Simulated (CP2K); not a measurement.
**C3H2BrF3 (SMILES F/C(Br)=C\C(F)F): PM3**

What is the vertical electron affinity of C3H2BrF3 at PM3? 

The results are computed with CP2K 2026.2.

3 further runs of the same task are left out: 2 that didn't finish, 1 set aside as unsound or not needed.

## (1) The molecule

C3H2BrF3 has 9 atoms, charge 0, and is taken as a singlet. As SMILES, `F/C(Br)=C\C(F)F`. The shape comes from a force field and isn't a relaxed structure. This is one conformer, not always the lowest.

Bond lengths: F1–C2 1.332 Å, C2–Br3 1.879 Å, C2–C4 1.344 Å, C4–C5 1.427 Å, C5–F6 1.355 Å, C5–F7 1.363 Å, C4–H8 1.090 Å, C5–H9 1.084 Å. Some angles: F1–C2–Br3 118.6°, F1–C2–C4 116.0°, Br3–C2–C4 125.3°, C2–C4–C5 126.0°, C4–C5–F6 109.6°, C4–C5–F7 113.2°, F6–C5–F7 104.0°, C2–C4–H8 117.8°, C5–C4–H8 115.8°, C4–C5–H9 116.8°.

## (2) Energy and forces at PM3

File molecule.xyz:

```xyz
9

F      0.115600     0.715300    -1.856700
C     -0.434300    -0.331000    -1.242100
Br    -1.377300    -1.585700    -2.274600
C     -0.174300    -0.445300     0.071500
C      0.478700     0.529500     0.884500
F      1.525900    -0.042700     1.526400
F     -0.308400     1.002800     1.892200
H     -0.596500    -1.299900     0.601100
H      0.859100     1.410700     0.380700
```

File molecule.inp:

```
&FORCE_EVAL
    METHOD QS
    &DFT
        ! Quickstep
        &QS
            METHOD PM3
            EPS_DEFAULT 1.0E-10
            &SE
                &COULOMB
                    CUTOFF [angstrom] 50
                    RC_RANGE [angstrom] 0
                &END COULOMB
                &EXCHANGE
                    CUTOFF [angstrom] 50
                    RC_RANGE [angstrom] 0
                &END EXCHANGE
            &END SE
        &END QS
        ! no periodic images
        &POISSON
            PERIODIC NONE
            POISSON_SOLVER ANALYTIC
        &END POISSON
        &SCF
            SCF_GUESS ATOMIC
            EPS_SCF 1.0E-07
            MAX_SCF 40
            &OT
                MINIMIZER DIIS
                PRECONDITIONER FULL_ALL
            &END OT
            &OUTER_SCF
                EPS_SCF 1.0E-07
                MAX_SCF 8
            &END OUTER_SCF
        &END SCF
        &PRINT
            &MOMENTS
                PERIODIC F
                REFERENCE COM
                MAX_MOMENT 1
            &END MOMENTS
            &MO_CUBES
                NLUMO 5
                NHOMO -1
                WRITE_CUBE F
            &END MO_CUBES
            &HIRSHFELD OFF
            &END HIRSHFELD
        &END PRINT
    &END DFT
    &SUBSYS
        &CELL
            ABC 10.9 11 12.2
            PERIODIC NONE
        &END CELL
        &TOPOLOGY
            COORD_FILE_NAME molecule.xyz
            COORD_FILE_FORMAT XYZ
            &CENTER_COORDINATES
            &END CENTER_COORDINATES
        &END TOPOLOGY
    &END SUBSYS
    &PRINT
        &FORCES ON
        &END FORCES
    &END PRINT
&END FORCE_EVAL
&GLOBAL
    PROJECT_NAME molecule
    RUN_TYPE ENERGY_FORCE
    PRINT_LEVEL MEDIUM
&END GLOBAL
```

The run is started by

```console
$ OMP_NUM_THREADS=1 cp2k.psmp -i molecule.inp -o molecule.out
```

The log of the run:

```text
CP2K| version string:                                       CP2K version 2026.2
[...]
 GLOBAL| Method name                                                        CP2K
[...]
 GLOBAL| Run type                                                   ENERGY_FORCE
[...]
                             - Atoms:                                          9
[...]
                             - Spherical basis functions:                     30
[...]
 Number of electrons:                                                         42
[...]
     1 OT DIIS     0.15E+00    0.0     0.31009990       -69.8984469350 -6.99E+01
[...]
     9 OT DIIS     0.15E+00    0.0     0.00000003       -75.7059115079 -4.22E-12
  *** SCF run converged in     9 steps ***
  Core-core repulsion energy [eV]:                           3821.17720030057308
  Core Hamiltonian energy [eV]:                             -3489.75797801412546
  Two-electron integral energy [eV]:                        -4782.96368107699800
  Electronic energy [eV]:                                   -5881.23981855262446
  Total energy [eV]:                                        -2060.06261825205138
  Atomic reference energy [eV]:                              2055.29498296719248
  Heat of formation [kcal/mol]:                              -109.94429024239918
[...]
 SE_DIPOLE| Moment [Debye]          1.04547412       1.02133947       1.68551432
 SE_DIPOLE| Derivative [a.u.]       0.00000000       0.00000000       0.00000000
 *** WARNING in qs_scf_post_se.F:140 :: Printing of MO cube files not ***
 *** implemented for Semi-Empirical method.                           ***
 ENERGY| Total FORCE_EVAL ( QS ) energy [hartree]            -75.705911507903721
 FORCES| Atomic forces [hartree/bohr]
 FORCES|   Atom     x               y               z               |f|
 FORCES|      1 -1.37104306E-02 -6.78317621E-03 -2.37679410E-02   2.82648616E-02
 FORCES|      2  2.71896420E-02  1.68852208E-02  1.90988777E-02   3.72713622E-02
 FORCES|      3  4.94430389E-03  7.80128138E-03  4.45463449E-03   1.02542626E-02
 FORCES|      4 -6.34278750E-02 -5.90036162E-02 -4.81454458E-02   9.91085566E-02
 FORCES|      5  2.86257967E-02  3.72311943E-02  4.15603364E-02   6.27125157E-02
 FORCES|      6  1.00032577E-02  1.28807378E-03  1.27223039E-02   1.62351875E-02
 FORCES|      7  1.42294450E-03 -3.01490421E-03  2.13358227E-03   3.95810456E-03
 FORCES|      8 -1.10872604E-03 -7.41870046E-03  1.45530119E-03   7.64096143E-03
 FORCES|      9  6.06108684E-03  1.30146269E-02 -9.51164918E-03   1.72217524E-02
 FORCES| Sum     1.49880108E-15  4.44089210E-16  1.74860126E-15
 FORCES| Total atomic force                                       2.34546931E-15
[...]
```

Wall time 1.9 s (1 thread of AMD EPYC 7R43 (Zen 3), shared host); peak memory 0.18 GiB.

## (3) The doublet anion at the same level

molecule.xyz is that of step 2.

File gas.inp:

```
&GLOBAL
   PROJECT_NAME gas
   RUN_TYPE ENERGY_FORCE
   PRINT_LEVEL MEDIUM
&END
&FORCE_EVAL
   METHOD QUICKSTEP
   &DFT
      CHARGE -1
      MULTIPLICITY 2
      UNRESTRICTED_KOHN_SHAM T
      &QS
         METHOD PM3
         EPS_DEFAULT 1.0E-10
         &SE
            &COULOMB
               CUTOFF [angstrom] 50
               RC_RANGE [angstrom] 0
            &END
            &EXCHANGE
               CUTOFF [angstrom] 50
               RC_RANGE [angstrom] 0
            &END
         &END
      &END
      ! isolated system
      &POISSON
         PERIODIC NONE
         POISSON_SOLVER ANALYTIC
      &END
      ! SCF settings
      &SCF
         SCF_GUESS ATOMIC
         EPS_SCF 1.0E-07
         MAX_SCF 150
         ADDED_MOS 2
         &DIAGONALIZATION
            ALGORITHM STANDARD
         &END
         &MIXING
            METHOD DIRECT_P_MIXING
            ALPHA 0.4
         &END
      &END
      &PRINT
         &MOMENTS
            PERIODIC F
            REFERENCE COM
            MAX_MOMENT 1
         &END
         &MO ON
            ENERGIES T
            OCCUPATION_NUMBERS T
            NDIGITS 6
            &EACH
               QS_SCF 0
            &END
            ADD_LAST NUMERIC
         &END
         &HIRSHFELD OFF
         &END
      &END
   &END
   &SUBSYS
      ! vacuum box
      &CELL
         ABC [angstrom] 10.9 11 12.2
         PERIODIC NONE
      &END
      &TOPOLOGY
         COORD_FILE_NAME molecule.xyz
         COORD_FILE_FORMAT XYZ
         &CENTER_COORDINATES
         &END
      &END
   &END
   ! extra output
   &PRINT
      &FORCES ON
      &END
   &END
&END
```

The run is started by

```console
$ OMP_NUM_THREADS=1 cp2k.psmp -i gas.inp > gas.out 2>&1
```

The log of the run:

```text
CP2K| version string:                                       CP2K version 2026.2
[...]
 GLOBAL| Method name                                                        CP2K
[...]
 GLOBAL| Run type                                                   ENERGY_FORCE
[...]
                             - Atoms:                                          9
[...]
                             - Spherical basis functions:                     30
[...]
 Number of electrons:                                                         22
[...]
     1 P_Mix/Diag. 0.40E+00    0.0     0.37362598       -69.5393149354 -6.95E+01
[...]
    36 DIIS/Diag.  0.47E-07    0.0     0.00000007       -75.7804943009 -1.71E-13
  *** SCF run converged in    36 steps ***
  Core-core repulsion energy [eV]:                           3821.17720030057308
  Core Hamiltonian energy [eV]:                             -3555.67665991228614
  Two-electron integral energy [eV]:                        -4655.18531929954679
  Electronic energy [eV]:                                   -5883.26931956206045
  Total energy [eV]:                                        -2062.09211926148646
  Atomic reference energy [eV]:                              2055.29498296719248
  Heat of formation [kcal/mol]:                              -156.74569905343802
[...]
 SE_DIPOLE| Moment [Debye]         -0.84369494      -1.24822865      -1.24623282
 SE_DIPOLE| Derivative [a.u.]       0.00000000       0.00000000       0.00000000
 ENERGY| Total FORCE_EVAL ( QS ) energy [hartree]            -75.780494300904422
 FORCES| Atomic forces [hartree/bohr]
 FORCES|   Atom     x               y               z               |f|
 FORCES|      1 -4.68920966E-03  3.93390138E-03 -1.88542129E-02   1.98228558E-02
 FORCES|      2  3.10527508E-02  3.35268005E-02  1.96847078E-02   4.97574859E-02
 FORCES|      3 -2.04682062E-02 -2.74949429E-02 -2.32773337E-02   4.14337256E-02
 FORCES|      4 -4.47030533E-02 -4.34207075E-02 -1.93631614E-02   6.52583545E-02
 FORCES|      5  1.67097475E-02  2.20418412E-02  2.07200299E-02   3.45597752E-02
 FORCES|      6  1.68553021E-02  1.72889950E-03  2.04745384E-02   2.65762493E-02
 FORCES|      7  5.18352515E-04  1.68121567E-03  1.11960369E-02   1.13334204E-02
 FORCES|      8 -1.38492036E-03 -4.75337459E-03 -2.16683890E-03   5.40442090E-03
 FORCES|      9  6.10923657E-03  1.27563667E-02 -8.41376613E-03   1.64571907E-02
 FORCES| Sum    -1.66533454E-16  7.21644966E-16  1.58206781E-15
 FORCES| Total atomic force                                       1.74683812E-15
[...]
```

Wall time 1.5 s (1 thread of AMD EPYC 7R43 (Zen 3), shared host); peak memory 0.18 GiB.

## (4) Summary of results

Level: PM3.

| quantity | value |
| --- | --- |
| singlet C3H2BrF3: total energy | -75.70591 Eh |
| singlet C3H2BrF3: dipole moment | 2.23 D |
| singlet C3H2BrF3: heat of formation at this unrelaxed shape | -109.9 kcal/mol |
| singlet C3H2BrF3: largest force on an atom | 5.096 eV/Å |
| doublet anion: total energy | -75.78049 Eh |
| doublet anion: HOMO energy (highest over α and β) | -2.60 eV |
| doublet anion: LUMO energy (lowest over α and β) | 5.12 eV |
| doublet anion: heat of formation at this unrelaxed shape | -156.7 kcal/mol |
| doublet anion: largest force on an atom | 3.356 eV/Å |
| vertical electron affinity (to the doublet anion) | 2.030 eV |

**Reading.** At fixed nuclei the extra electron is bound by 2.03 eV (47 kcal/mol). The largest force (singlet C3H2BrF3) is 5.10 eV/Å: the shape isn't a stationary point for this species at this level. A minimal valence basis can't be trusted even for the sign of an electron affinity.
